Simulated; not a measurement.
# C4H3Al: the cost of one run

All numbers are computed with the Python package of the program. Level of theory: r2SCAN+D3(BJ)/def2-SVPD.

## 1. Starting point

Bond lengths: C1–C2 1.154 Å, C2–C3 1.392 Å, C3–C4 1.288 Å, C4–Al5 1.894 Å, C1–H6 1.115 Å, Al5–H7 1.583 Å, Al5–H8 1.610 Å. Angles: C1–C2–C3 178.4°, C2–C1–H6 175.0°, C2–C3–C4 175.9°, C3–C4–Al5 175.0°, C4–Al5–H7 121.2°, C4–Al5–H8 119.7°, H7–Al5–H8 119.1°.

The script reads c4h3al.xyz:

```xyz
8

C    -2.58750    1.07090    1.41100
C    -1.64230    0.69180    0.86870
C    -0.50320    0.20280    0.23540
C     0.60100   -0.20920   -0.28400
Al    2.13440   -0.90520   -1.15070
H    -3.51190    1.50150    1.86300
H     2.45970   -0.54350   -2.65750
H     3.14180   -1.86640   -0.34170
```

## 2. The code

Contents of run_ip.py:

```python
'''Vertical ionisation energy and electron affinity of C4H3Al.'''

import dft as az


def single_point(molecule, charge=0, unpaired=0):
    calc = molecule.calculation().basis(gaussian='def2-SVPD').functional('r2SCAN', dispersion='d3bj')
    if charge:
        calc = calc.charge(charge)
    if unpaired:
        calc = calc.spin('collinear', total=unpaired)
    report = calc.run(threads=1).report
    if report['published_state_doubts']:
        print('  doubts:', report['published_state_doubts'])
    return report['free_energy_ev']

mol = az.Crystal.molecule_from_extxyz('c4h3al.xyz')

# total-energy differences at one geometry
parent = single_point(mol, 0, 0)
cation = single_point(mol, 1, 1)
print(f'E(N)   = {parent:.5f} eV')
print(f'E(N-1) = {cation:.5f} eV  (1 unpaired)')
print(f'vertical ionisation energy {cation - parent:.3f} eV')
anion = single_point(mol, -1, 1)
print(f'E(N+1) = {anion:.5f} eV  (1 unpaired)')
print(f'vertical electron affinity {parent - anion:.3f} eV' + ('' if anion < parent else ' (unbound in this basis)'))
print(f'fundamental gap IP - EA = {cation + anion - 2 * parent:.3f} eV')
```

## 3. The calls as engine input

The package turns the script's settings into the engine's input (first run):

```yaml
crystal:
  periodic: [false, false, false]
  atoms:
    - { symbol: C, position_ang: [-2.5875, 1.0709, 1.411] }
    - { symbol: C, position_ang: [-1.6423, 0.6918, 0.8687] }
    - { symbol: C, position_ang: [-0.5032, 0.2028, 0.2354] }
    - { symbol: C, position_ang: [0.601, -0.2092, -0.284] }
    - { symbol: Al, position_ang: [2.1344, -0.9052, -1.1507] }
    - { symbol: H, position_ang: [-3.5119, 1.5015, 1.863] }
    - { symbol: H, position_ang: [2.4597, -0.5435, -2.6575] }
    - { symbol: H, position_ang: [3.1418, -1.8664, -0.3417] }
basis:
  gaussian:
    orbitals: def2-SVPD
hamiltonian:
  xc: r2scan
  dispersion: d3bj
```

## 4. Running it

On the command line:

```bash
$ python run_ip.py
```

**Question.** How long does this script take on 1 thread of Arm Neoverse V2, shared host, and how much memory does it need?

About 37 s, with a peak of 0.31 GiB.
